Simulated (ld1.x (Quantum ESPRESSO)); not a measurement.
# A PAW potential for cobalt, from input to tests

Aim: build the potential from the settings below, then test how well it stands in for the atom: other configurations, scattering, ghost states and the plane-wave cutoff that it needs.

Method: ld1.x (Quantum ESPRESSO) 7.5, PBE, scalar-relativistic.

## Step 1: Settings

The settings as typed:

| Item | Value |
| --- | --- |
| element | cobalt (Co, Z = 27) |
| type | PAW |
| frozen core | [Ne] |
| valence charge | 17 |
| reference configuration | 3s2 3p6 3d7 4s2 4p0 |
| partial waves | 3s (bound): rcut 1.05, rcutus 1.10 bohr; 4s (bound): rcut 1.05, rcutus 1.10 bohr; 3p (bound): rcut 1.15, rcutus 1.30 bohr; 4p (bound, empty): rcut 1.15, rcutus 1.30 bohr; 3d (bound): rcut 1.05, rcutus 1.35 bohr; 3d channel at 2.6 Ry: rcut 1.05, rcutus 1.35 bohr |
| local potential | all-electron potential smoothed inside 0.90 bohr (lloc = -1) |
| core correction | Bessel-smoothed model core inside 0.75 bohr |
| augmentation charge | PSQ, inside the norm-conserving radii |

The outer shells as boxes (Hund's rule for the drawing; the calculation is spin-unpolarised):

```
[Ne] core
3s [↑↓]
3p [↑↓][↑↓][↑↓]
3d [↑↓][↑↓][↑ ][↑ ][↑ ]
4s [↑↓]
4p [  ][  ][  ]
```

An earlier all-electron run gives the scale for the radii.

All-electron outer shells of the reference configuration (PBE, scalar-relativistic, ld1.x):

| shell | level (eV) | outermost node (bohr) | outermost maximum (bohr) |
| --- | --- | --- | --- |
| 2s | -899.00 | 0.08 | 0.21 |
| 2p | -769.94 | – | 0.17 |
| 3s | -102.40 | 0.31 | 0.66 |
| 3p | -65.64 | 0.28 | 0.68 |
| 3d | -8.20 | – | 0.66 |
| 4s | -5.47 | 0.96 | 2.32 |
| 4p | -1.28 | 1.05 | 3.25 |

## Step 2: The generation run

Co.in

```
 &input
   title='Co', zed=27., rel=1, dft='PBE', iswitch=3,
   config='[Ar] 3d7 4s2 4p0',
   nld=3, rlderiv=1.50, eminld=-10.0, emaxld=5.0, deld=0.04
 /
 &inputp
   pseudotype=3, lpaw=.true., tm=.true., lloc=-1, rcloc=0.90,
   nlcc=.true., new_core_ps=.true., rcore=0.75,
   which_augfun='PSQ', rmatch_augfun_nc=.true.,
   file_pseudopw='Co.UPF', file_wfcaegen='ae.wfc', file_wfcncgen='nc.wfc', file_beta='beta', file_chi='chi', file_wfcusgen='us.wfc'
 /
6
3S  1  0   2.00   0.00  1.05  1.10  0.0
4S  2  0   2.00   0.00  1.05  1.10  0.0
3P  2  1   6.00   0.00  1.15  1.30  0.0
4P  3  1   0.00   0.00  1.15  1.30  0.0
3D  3  2   7.00   0.00  1.05  1.35  0.0
3D  3  2   0.00   2.60  1.05  1.35  0.0
 &test
   configts(1)='3s2 3p6 3d7 4s2 4p0'
 /
```

Started as:

```sh
ld1.x < Co.in > Co.out
```

Output in Co.out (without the banner and most projector matrices):

```text
     Program LD1 v.7.5
     --------------------------- All-electron run ----------------------------

     Co
     scalar relativistic calculation

     atomic number is 27.00
     dft =PBE   lsd =0 sic =0 latt =0  beta=0.20 tr2=1.0E-14
     Exchange-correlation= PBE
                           (   1   4   3   4   0   0   0)
     mesh =1193 r(mesh) =  99.89935 a.u. xmin = -7.00 dx = 0.01250
     1 Ry =  13.60569312 eV, c = 137.03599908

     n l     nl                  e(Ry)          e(Ha)          e(eV)
     1 0     1S 1( 2.00)      -558.0826      -279.0413     -7593.1006
     2 0     2S 1( 2.00)       -66.0755       -33.0378      -899.0036
     2 1     2P 1( 6.00)       -56.5897       -28.2948      -769.9416
     3 0     3S 1( 2.00)        -7.5266        -3.7633      -102.4044
     3 1     3P 1( 6.00)        -4.8242        -2.4121       -65.6364
     3 2     3D 1( 7.00)        -0.6030        -0.3015        -8.2040
     4 0     4S 1( 2.00)        -0.4020        -0.2010        -5.4697
     4 1     4P 1( 0.00)        -0.0938        -0.0469        -1.2766

     final scf error:  8.6E-15 reached in  32 iterations

     Etot =   -2786.294851 Ry,   -1393.147426 Ha,  -37909.472698 eV

     Ekin =    2822.267919 Ry,    1411.133959 Ha,   38398.911213 eV
     Encl =   -6674.713191 Ry,   -3337.356595 Ha,  -90814.099355 eV
     Eh   =    1184.776043 Ry,     592.388022 Ha,   16119.699266 eV
     Exc  =    -118.625623 Ry,     -59.312811 Ha,   -1613.983821 eV

     normalization and overlap integrals

     s(1S/1S) =  1.000000  <r> =   0.0562  <r2> =    0.0042  r(max) =   0.0366
     s(2S/2S) =  1.000000  <r> =   0.2555  <r2> =    0.0770  r(max) =   0.2131
     s(2P/2P) =  1.000000  <r> =   0.2250  <r2> =    0.0622  r(max) =   0.1723
     s(3S/3S) =  1.000000  <r> =   0.7736  <r2> =    0.6913  r(max) =   0.6648
     s(3P/3P) =  1.000000  <r> =   0.8160  <r2> =    0.7864  r(max) =   0.6816
     s(3D/3D) =  1.000000  <r> =   1.0711  <r2> =    1.5569  r(max) =   0.6648
     s(4S/4S) =  1.000000  <r> =   2.8937  <r2> =    9.7888  r(max) =   2.3202
     s(4P/4P) =  1.000000  <r> =   4.4224  <r2> =   23.7598  r(max) =   3.2517

     ------------------------ End of All-electron run ------------------------

     --------------------- Generating PAW atomic setup --------------------

      Generating local potential from pseudized AE potential:
      Matching radius rcloc =   0.9000

      Local pseudo, rcloc= 0.909 Estimated cut-off energy=    30.01 Ry

      Computing core charge for nlcc:

       r > 0.75 : true rho core
      Core charge pseudized with two Bessel functions
      Integrated core pseudo-charge :   0.51
      Wfc-us  3S rcutus= 1.110  Estimated cut-off energy=    42.40 Ry
      Wfc-us  4S rcutus= 1.110  Estimated cut-off energy=    81.20 Ry
      Wfc-us  3P rcutus= 1.289  Estimated cut-off energy=    50.34 Ry
      Wfc-us  4P rcutus= 1.289  Estimated cut-off energy=    92.75 Ry
      Wfc-us  3D rcutus= 1.355  Estimated cut-off energy=    62.94 Ry
      Wfc-us  3D rcutus= 1.355  Estimated cut-off energy=   111.83 Ry

     Required augmentation: PSQ   radius:    1.350000

     Q pseudized with Bessel functions
     Expected ecutrho=     376.8847 due to l1=  2   l2=  2

     Estimated PAW energy = -376.116501 Ryd

     The PAW screened D coefficients
    16.29974     4.73268     0.00000     0.00000     0.00000     0.00000
     4.73268     1.34227     0.00000     0.00000     0.00000     0.00000
     0.00000     0.00000    -0.30249     0.60774     0.00000     0.00000
     0.00000     0.00000     0.60774     0.13161     0.00000     0.00000
     0.00000     0.00000     0.00000     0.00000    -1.20454    -0.50452
     0.00000     0.00000     0.00000     0.00000    -0.50452    -1.96223

     The PAW descreened D coefficients (US)
     3.70629     0.43729     0.00000     0.00000     0.00000     0.00000
     0.43729     0.01447     0.00000     0.00000     0.00000     0.00000
     0.00000     0.00000     9.76555     0.17994     0.00000     0.00000
     0.00000     0.00000     0.17994    -0.49307     0.00000     0.00000
     0.00000     0.00000     0.00000     0.00000     7.25533     5.21512
     0.00000     0.00000     0.00000     0.00000     5.21512     0.05384

     ------------------- End of pseudopotential generation -------------------

     [... the all-electron block is printed once more ...]


     Computing logarithmic derivative in   1.50747
     Computing logarithmic derivative in   1.50747
     Computing the partial wave expansion
     R is outside the sphere for l=    0 j= 0.00
     R is outside the sphere for l=    0 j= 0.00
     R is outside the sphere for l=    1 j= 0.00
     R is outside the sphere for l=    1 j= 0.00
     R is outside the sphere for l=    2 j= 0.00
     R is outside the sphere for l=    2 j= 0.00

     ---------------------- Testing the pseudopotential ----------------------

     Co
     scalar relativistic calculation

     atomic number is 27.00   valence charge is 17.00
     dft = SLA  PW   PBX  PBC   lsd =0 sic =0 latt =0  beta=0.20 tr2=1.0E-14
     mesh =1193 r(mesh) =  99.89935 xmin = -7.00 dx = 0.01250

     n l     nl             e AE (Ry)        e PS (Ry)    De AE-PS (Ry)
     1 0     3S   1( 2.00)       -7.52658       -7.52654       -0.00004
     2 1     3P   1( 6.00)       -4.82419       -4.82413       -0.00005
     3 2     3D   1( 7.00)       -0.60298       -0.60296       -0.00002
     2 0     4S   1( 2.00)       -0.40202       -0.40200       -0.00001
     3 1     4P   1( 0.00)       -0.09383       -0.09383       -0.00000

     eps = 1.2E-15  iter =  8

     Etot =   -2786.294851 Ry,   -1393.147426 Ha,  -37909.472698 eV
     Etotps =  -376.116489 Ry,    -188.058245 Ha,   -5117.325528 eV

     Ekin =     327.565310 Ry,     163.782655 Ha,    4456.753090 eV
     Encl =    -836.228346 Ry,    -418.114173 Ha,  -11377.466262 eV
     Ehrt =     251.172294 Ry,     125.586147 Ha,    3417.373159 eV
     Ecxc =    -118.625747 Ry,     -59.312874 Ha,   -1613.985515 eV
     (Ecc =      -0.791325 Ry,      -0.395663 Ha,     -10.766529 eV)

     ---------------------- End of pseudopotential test ----------------------
```

It took 3.1 s on 1 thread of Neoverse-V1, shared host. This counts the later configuration tests of the new file too.

All-electron and pseudo partial waves u(r) = r·R(r), from the program's wave files:

```csv
r (bohr),4p AE,4p PS
0.068,0.0658,-0.0105
0.135,0.0991,-0.0398
0.202,0.0692,-0.0834
0.270,0.0073,-0.1355
0.338,-0.0579,-0.1875
0.405,-0.1107,-0.2312
0.473,-0.1471,-0.2619
0.540,-0.1656,-0.2748
0.608,-0.1688,-0.2694
0.675,-0.1595,-0.2474
0.742,-0.1410,-0.2123
0.810,-0.1154,-0.1680
0.878,-0.0853,-0.1199
0.945,-0.0529,-0.0727
1.013,-0.0187,-0.0279
1.080,0.0155,0.0123
1.148,0.0500,0.0493
1.215,0.0831,0.0831
1.283,0.1157,0.1157
1.350,0.1464,0.1464
1.418,0.1761,0.1761
1.485,0.2037,0.2037
1.553,0.2302,0.2302
1.620,0.2547,0.2547
1.688,0.2780,0.2780
1.755,0.2994,0.2994
```

(Part 1 of 2 ends here.)
